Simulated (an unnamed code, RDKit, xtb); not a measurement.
# C6H9NS: which of the isomers drawn lies lowest?, part 2 of 2

A sample of isomers of C6H9NS is drawn. Aim: find which of them has the lowest free energy at 298.15 K, then its properties. The sample is small against all isomers, and the most stable one of this formula need not be in it.

xtb, the unnamed code and PySCF; isolated molecules. The steps go on from the part before.

## 7. Are they minima? Harmonic frequencies

The lowest few in one piece go on as finalists (c628c, c366a, c421a drop out). In this search the thermal terms come from GFN2-xTB at its own nearest minimum. The first, c173a:

Contents of start.xyz:

```xyz
17
c173a
C      0.373310     2.712791     2.844201
C      0.432730     2.932826     1.332215
C      0.871676     1.704775     0.591168
C      1.990394     1.592358    -0.201900
C      0.634315    -0.430528     0.014333
C      0.051729    -1.801402    -0.068324
N      0.126332     0.554126     0.699817
S      2.110899    -0.006975    -0.839841
H     -0.292194     1.868238     3.078168
H     -0.005489     3.607968     3.361384
H      1.370501     2.478004     3.249191
H      1.110299     3.766051     1.084796
H     -0.569686     3.218530     0.965445
H      2.731083     2.355944    -0.438866
H     -0.864936    -1.823501     0.535660
H      0.748979    -2.562963     0.316156
H     -0.199080    -2.074798    -1.105687
```

Run with:

```
$ xtb start.xyz --gfn 2 --ohess tight
```

The program printed, shortened:

```text
* xtb version 6.7.1
[...]
          :  # basis functions                  47          :
[...]
          :  # electrons                        44          :
[...]
          :  Hamiltonian                  GFN2-xTB          :
[...]
          :  net charge                          0          :
          :  unpaired electrons                  0          :
[...]
   *** convergence criteria satisfied after 12 iterations ***
[...]
   *** GEOMETRY OPTIMIZATION CONVERGED AFTER 22 ITERATIONS ***
[...]
   *** convergence criteria satisfied after 3 iterations ***
[...]
         ::                     SUMMARY                     ::
         :::::::::::::::::::::::::::::::::::::::::::::::::::::
         :: total energy             -23.608195849239 Eh    ::
         :: gradient norm              0.000093113782 Eh/a0 ::
         :: HOMO-LUMO gap              3.676241268406 eV    ::
         ::.................................................::
         :: SCC energy               -23.940600062524 Eh    ::
         :: -> isotropic ES            0.011206379081 Eh    ::
         :: -> anisotropic ES          0.003467267983 Eh    ::
         :: -> anisotropic XC          0.014919179008 Eh    ::
         :: -> dispersion             -0.013075136985 Eh    ::
         :: repulsion energy           0.332404213285 Eh    ::
         :: add. restraining           0.000000000000 Eh    ::
         :: total charge               0.000000000000 e     ::
         :::::::::::::::::::::::::::::::::::::::::::::::::::::
[...]
        22        2.0000           -0.3840651             -10.4509 (HOMO)
        23                         -0.2489657              -6.7747 (LUMO)
[...]
molecular dipole:
                 x           y           z       tot (Debye)
 q only:       -0.172      -0.114       0.115
   full:        0.027       0.032       0.037       0.142
molecular quadrupole (traceless):
[...]
          | TOTAL ENERGY              -23.608195849241 Eh   |
          | TOTAL ENTHALPY            -23.461874549848 Eh   |
          | TOTAL FREE ENERGY         -23.505897181981 Eh   |
          | GRADIENT NORM               0.000093118537 Eh/α |
[...]
```

## 8. Zero-point energy and free-energy terms

As xtb prints them, at 298.15 K, with its own treatment of low modes:

```tsv
label	SMILES	spin	lowest mode (cm⁻¹)	zero-point (kcal/mol)	G − E (kcal/mol)
c173a	CCc1csc(C)n1	singlet	34	85.6	64.2
c721b	CCSc1cc[nH]c1	singlet	22	85.9	64.7
c312a	Cc1ccc(CN)s1	singlet	35	85.8	64.4
```

## 9. Last filter: a higher level

Each finalist gets a single point at CCSD(T)/def2-SVP + MP2/def2-TZVPP - MP2/def2-SVP.

c173a, CCSD(T)/def2-SVP:

Contents of input.yaml:

```yaml
crystal:
  periodic: [false, false, false]
  atoms:
    - {symbol: C, position_ang: [0.373310, 2.712791, 2.844201]}
    - {symbol: C, position_ang: [0.432730, 2.932826, 1.332215]}
    - {symbol: C, position_ang: [0.871676, 1.704775, 0.591168]}
    - {symbol: C, position_ang: [1.990394, 1.592358, -0.201900]}
    - {symbol: C, position_ang: [0.634315, -0.430528, 0.014333]}
    - {symbol: C, position_ang: [0.051729, -1.801402, -0.068324]}
    - {symbol: N, position_ang: [0.126332, 0.554126, 0.699817]}
    - {symbol: S, position_ang: [2.110899, -0.006975, -0.839841]}
    - {symbol: H, position_ang: [-0.292194, 1.868238, 3.078168]}
    - {symbol: H, position_ang: [-0.005489, 3.607968, 3.361384]}
    - {symbol: H, position_ang: [1.370501, 2.478004, 3.249191]}
    - {symbol: H, position_ang: [1.110299, 3.766051, 1.084796]}
    - {symbol: H, position_ang: [-0.569686, 3.218530, 0.965445]}
    - {symbol: H, position_ang: [2.731083, 2.355944, -0.438866]}
    - {symbol: H, position_ang: [-0.864936, -1.823501, 0.535660]}
    - {symbol: H, position_ang: [0.748979, -2.562963, 0.316156]}
    - {symbol: H, position_ang: [-0.199080, -2.074798, -1.105687]}
basis:
  gaussian: {orbitals: def2-SVP}
correlation: {method: ccsd_t, frozen_orbitals: {H: 0, C: 1, "N": 1, S: 5}}
```

Run with:

```
$ dft run input.yaml --threads 4 --pin off --max-ram 7830MiB --events-out events.jsonl --progress --plain --runs-dir runs
```

The program printed, shortened:

```text
Warning: RAYON_NUM_THREADS=4 ignored (pool sized by the plan → 4); use --threads N
Functional definition: HF
  name "HF"
[...]
1651 factors; integrals over basis functions are off by at most 1.2e-3 eV
[...]
mean field -18614.88496030 eV, -684.0844046687 hartree, gradient 2.3e-6 eV, S^2 0.000000; 0 other end points of the search recorded, 0 dependent functions left out; unrestricted orbitals would lower it
12 core orbitals not correlated: weight in the atoms' cores, before any rotation towards them, 1.000 or more for the frozen orbitals, at most 0.000 for the correlated occupied ones
reference -18614.88496030 eV, -684.0844046687 hartree; 22, 22 occupied and 127, 127 virtual orbitals, 1651 factors
second order -30.42247491 eV of doubles, -0.00000000 eV of singles
cycle   1  -31.02998036 eV  change   -6.1e-1 eV  update   1.4e-1
[...]
cycle  10  -32.12328694 eV  change    3.5e-5 eV  update   2.2e-5
perturbative correction -1.29709581 eV, -0.0476673918 hartree
Total energy: -18648.30534305 eV, -685.3125810817 hartree
```

Run time: 64 s. Hardware: 4 threads of Arm Neoverse V1, shared host; peak memory 1.8 GiB.

## 10. c173a at MP2/def2-TZVPP

Contents of input.yaml:

```yaml
crystal:
  periodic: [false, false, false]
  atoms:
    - symbol: C
      position_ang: [0.373310, 2.712791, 2.844201]
    - symbol: C
      position_ang: [0.432730, 2.932826, 1.332215]
    - symbol: C
      position_ang: [0.871676, 1.704775, 0.591168]
    - symbol: C
      position_ang: [1.990394, 1.592358, -0.201900]
    - symbol: C
      position_ang: [0.634315, -0.430528, 0.014333]
    - symbol: C
      position_ang: [0.051729, -1.801402, -0.068324]
    - symbol: N
      position_ang: [0.126332, 0.554126, 0.699817]
    - symbol: S
      position_ang: [2.110899, -0.006975, -0.839841]
    - symbol: H
      position_ang: [-0.292194, 1.868238, 3.078168]
    - symbol: H
      position_ang: [-0.005489, 3.607968, 3.361384]
    - symbol: H
      position_ang: [1.370501, 2.478004, 3.249191]
    - symbol: H
      position_ang: [1.110299, 3.766051, 1.084796]
    - symbol: H
      position_ang: [-0.569686, 3.218530, 0.965445]
    - symbol: H
      position_ang: [2.731083, 2.355944, -0.438866]
    - symbol: H
      position_ang: [-0.864936, -1.823501, 0.535660]
    - symbol: H
      position_ang: [0.748979, -2.562963, 0.316156]
    - symbol: H
      position_ang: [-0.199080, -2.074798, -1.105687]
basis:
  gaussian:
    orbitals: def2-TZVPP
correlation:
  method: mp2
  frozen_orbitals: {H: 0, C: 1, "N": 1, S: 5}
```

Run with:

```
$ dft run input.yaml --threads 4 --pin off --max-ram 7830MiB --events-out events.jsonl --progress --plain --runs-dir runs
```

The program printed:

```text
Warning: RAYON_NUM_THREADS=4 ignored (pool sized by the plan → 4); use --threads N
[... 2 set-up lines as earlier in the session ...]
  exchange = exact_x
  correlation = 0
2285 factors; integrals over basis functions are off by at most 1.2e-3 eV
mean field evaluation 1: about -18620.7505 eV, gradient 4.6e1 eV
mean field evaluation 2: about -18621.2408 eV, gradient 4.6e1 eV
mean field evaluation 4: about -18627.0917 eV, gradient 8.2e0 eV
mean field evaluation 8: about -18627.3139 eV, gradient 5.7e-1 eV
mean field evaluation 16: about -18627.3172 eV, gradient 1.3e-6 eV
mean field -18627.31724751 eV, -684.5412827971 hartree, gradient 1.3e-6 eV, S^2 0.000000; 0 other end points of the search recorded, 0 dependent functions left out; unrestricted orbitals would lower it
12 core orbitals not correlated: weight in the atoms' cores, before any rotation towards them, 1.000 or more for the frozen orbitals, at most 0.000 for the correlated occupied ones
reference -18627.31724751 eV, -684.5412827971 hartree; 22, 22 occupied and 351, 351 virtual orbitals, 2285 factors
second order -37.34790410 eV of doubles, -0.00000000 eV of singles
Total energy: -18664.66515162 eV, -685.9137929575 hartree
```

Wall time 16 s (4 threads of Arm Neoverse V1, shared host); peak memory 1.6 GiB.

## 11. c721b at CCSD(T)/def2-SVP

Contents of input.yaml:

```yaml
crystal:
  periodic: [false, false, false]
  atoms:
    - {symbol: C, position_ang: [0.802461, -1.529838, 0.015094]}
    - {symbol: C, position_ang: [1.844812, -0.453972, 0.257552]}
    - {symbol: C, position_ang: [0.001793, 1.581217, 0.664307]}
    - {symbol: C, position_ang: [0.072784, 2.552762, -0.383743]}
    - {symbol: C, position_ang: [-1.223989, 2.912117, -0.695506]}
    - {symbol: C, position_ang: [-1.343645, 1.389234, 0.955747]}
    - {symbol: "N", position_ang: [-2.066793, 2.203735, 0.127832]}
    - {symbol: S, position_ang: [1.343635, 0.804226, 1.499122]}
    - {symbol: H, position_ang: [1.159751, -2.257203, -0.733396]}
    - {symbol: H, position_ang: [-0.133329, -1.087939, -0.362849]}
    - {symbol: H, position_ang: [0.571118, -2.072113, 0.945132]}
    - {symbol: H, position_ang: [2.111320, 0.069092, -0.676026]}
    - {symbol: H, position_ang: [2.775682, -0.877761, 0.670269]}
    - {symbol: H, position_ang: [0.981436, 2.941593, -0.840756]}
    - {symbol: H, position_ang: [-1.614825, 3.618539, -1.426044]}
    - {symbol: H, position_ang: [-3.076235, 2.280079, 0.126941]}
    - {symbol: H, position_ang: [-1.816406, 0.741563, 1.691588]}
basis:
  gaussian:
    orbitals: def2-SVP
correlation:
  method: ccsd_t
  frozen_orbitals: {H: 0, C: 1, "N": 1, S: 5}
```

Run with:

```
$ dft run input.yaml --threads 4 --pin off --max-ram 7830MiB --events-out events.jsonl --progress --plain --runs-dir runs
```

The program printed, shortened:

```text
Warning: RAYON_NUM_THREADS=4 ignored (pool sized by the plan → 4); use --threads N
[... 2 set-up lines as earlier in the session ...]
[...]
1648 factors; integrals over basis functions are off by at most 1.2e-3 eV
[...]
mean field -18614.52861903 eV, -684.0713093685 hartree, gradient 1.3e-6 eV, S^2 0.000000; 0 other end points of the search recorded, 0 dependent functions left out
12 core orbitals not correlated: weight in the atoms' cores, before any rotation towards them, 1.000 or more for the frozen orbitals, at most 0.000 for the correlated occupied ones
reference -18614.52861903 eV, -684.0713093685 hartree; 22, 22 occupied and 127, 127 virtual orbitals, 1648 factors
second order -30.31322251 eV of doubles, -0.00000000 eV of singles
cycle   1  -31.00829836 eV  change   -7.0e-1 eV  update   1.3e-1
[...]
cycle   9  -32.02388639 eV  change   -2.6e-6 eV  update   3.4e-5
perturbative correction -1.24759141 eV, -0.0458481385 hartree
Total energy: -18647.80009682 eV, -685.2940136253 hartree
```

Run time: 64 s. Hardware: 4 threads of Arm Neoverse V1, shared host; peak memory 1.7 GiB.

For c173a, c312a the log finds that unrestricted Hartree-Fock orbitals lie lower, a sign to watch the closed-shell reference there.

## 12. The ranking

Energies in kcal/mol from c173a; G adds the thermal terms to the CCSD(T)/def2-SVP + MP2/def2-TZVPP - MP2/def2-SVP energy. The columns left of the relaxed level are at the tight-binding geometries.

```tsv
label	SMILES	spin	GFN2-xTB	HF/STO-3G	r2SCAN-D4/def2-SVP	r2SCAN-D4/def2-SVP, relaxed	HF/def2-SVP	MP2/def2-SVP	CCSD(T)/def2-SVP + MP2/def2-TZVPP - MP2/def2-SVP	G	share at equilibrium	T1
c173a	CCc1csc(C)n1	singlet	0.0	0.0	0.0	0.0	0.0	0.0	0.0	0.0	100.0 %	0.013
c312a	Cc1ccc(CN)s1	singlet	19.9	17.9	10.8	11.1	10.0	11.1	8.6	8.8	< 0.1 %	0.011
c721b	CCSc1cc[nH]c1	singlet	11.5	18.3	10.2	10.2	8.2	10.7	11.4	11.9	< 0.1 %	0.010
```

Lowest found: c173a, `CCc1csc(C)n1`, a singlet. Some bond lengths: C1–C2 1.529 Å, C2–C3 1.500 Å, C3–C4 1.376 Å, C5–C6 1.492 Å, C3–N7 1.375 Å, C5–N7 1.303 Å, C4–S8 1.726 Å, C5–S8 1.758 Å, C1–H9 1.100 Å, C1–H10 1.101 Å, C1–H11 1.102 Å, C2–H12 1.102 Å, C2–H13 1.105 Å, C4–H14 1.090 Å, C6–H15 1.098 Å, C6–H16 1.102 Å. Some angles: C1–C2–C3 112.5°, C2–C3–C4 126.1°, C2–C3–N7 119.2°, C4–C3–N7 114.7°, C3–C4–S8 110.2°, C6–C5–N7 124.8°, C6–C5–S8 121.5°, N7–C5–S8 113.6°, C3–N7–C5 112.3°, C4–S8–C5 89.1°.

```xyz
17

C     0.3733    2.7128    2.8442
C     0.4327    2.9328    1.3322
C     0.8717    1.7048    0.5912
C     1.9904    1.5924   -0.2019
C     0.6343   -0.4305    0.0143
C     0.0517   -1.8014   -0.0683
N     0.1263    0.5541    0.6998
S     2.1109   -0.0070   -0.8398
H    -0.2922    1.8682    3.0782
H    -0.0055    3.6080    3.3614
H     1.3705    2.4780    3.2492
H     1.1103    3.7661    1.0848
H    -0.5697    3.2185    0.9654
H     2.7311    2.3559   -0.4389
H    -0.8649   -1.8235    0.5357
H     0.7490   -2.5630    0.3162
H    -0.1991   -2.0748   -1.1057
```

## 13. Results

What follows sums up all 2 parts.

| quantity | value |
| --- | --- |
| lowest structure found | CCc1csc(C)n1, singlet |
| next finalist | Cc1ccc(CN)s1, singlet, 8.8 kcal/mol higher in G |
| share at equilibrium, among the finalists | 100.0 % |
| funnel | 35 starts, 35 minima at GFN2-xTB, 15 screening runs, 6 relaxed, 3 ranked |

What this shows: The lowest structure found is `CCc1csc(C)n1`. Among the finalists first place is clear (8.8 kcal/mol); structures outside the list aren't covered. GFN2-xTB, r2SCAN-D4/def2-SVP, r2SCAN-D4/def2-SVP, relaxed, HF/def2-SVP and MP2/def2-SVP already put its bonding pattern lowest among the structures in one piece; HF/STO-3G favours the singlet C[C@@H]1CSC[C@H]1C#N (c366a, not a finalist). 3 minima inside the window were never screened. Lowest found is not proven lowest: the search is finite, and each finalist counts with one conformer. Only 14 drawn patterns were tried, so whole families of isomers are missing, and the result ranks this sample alone.
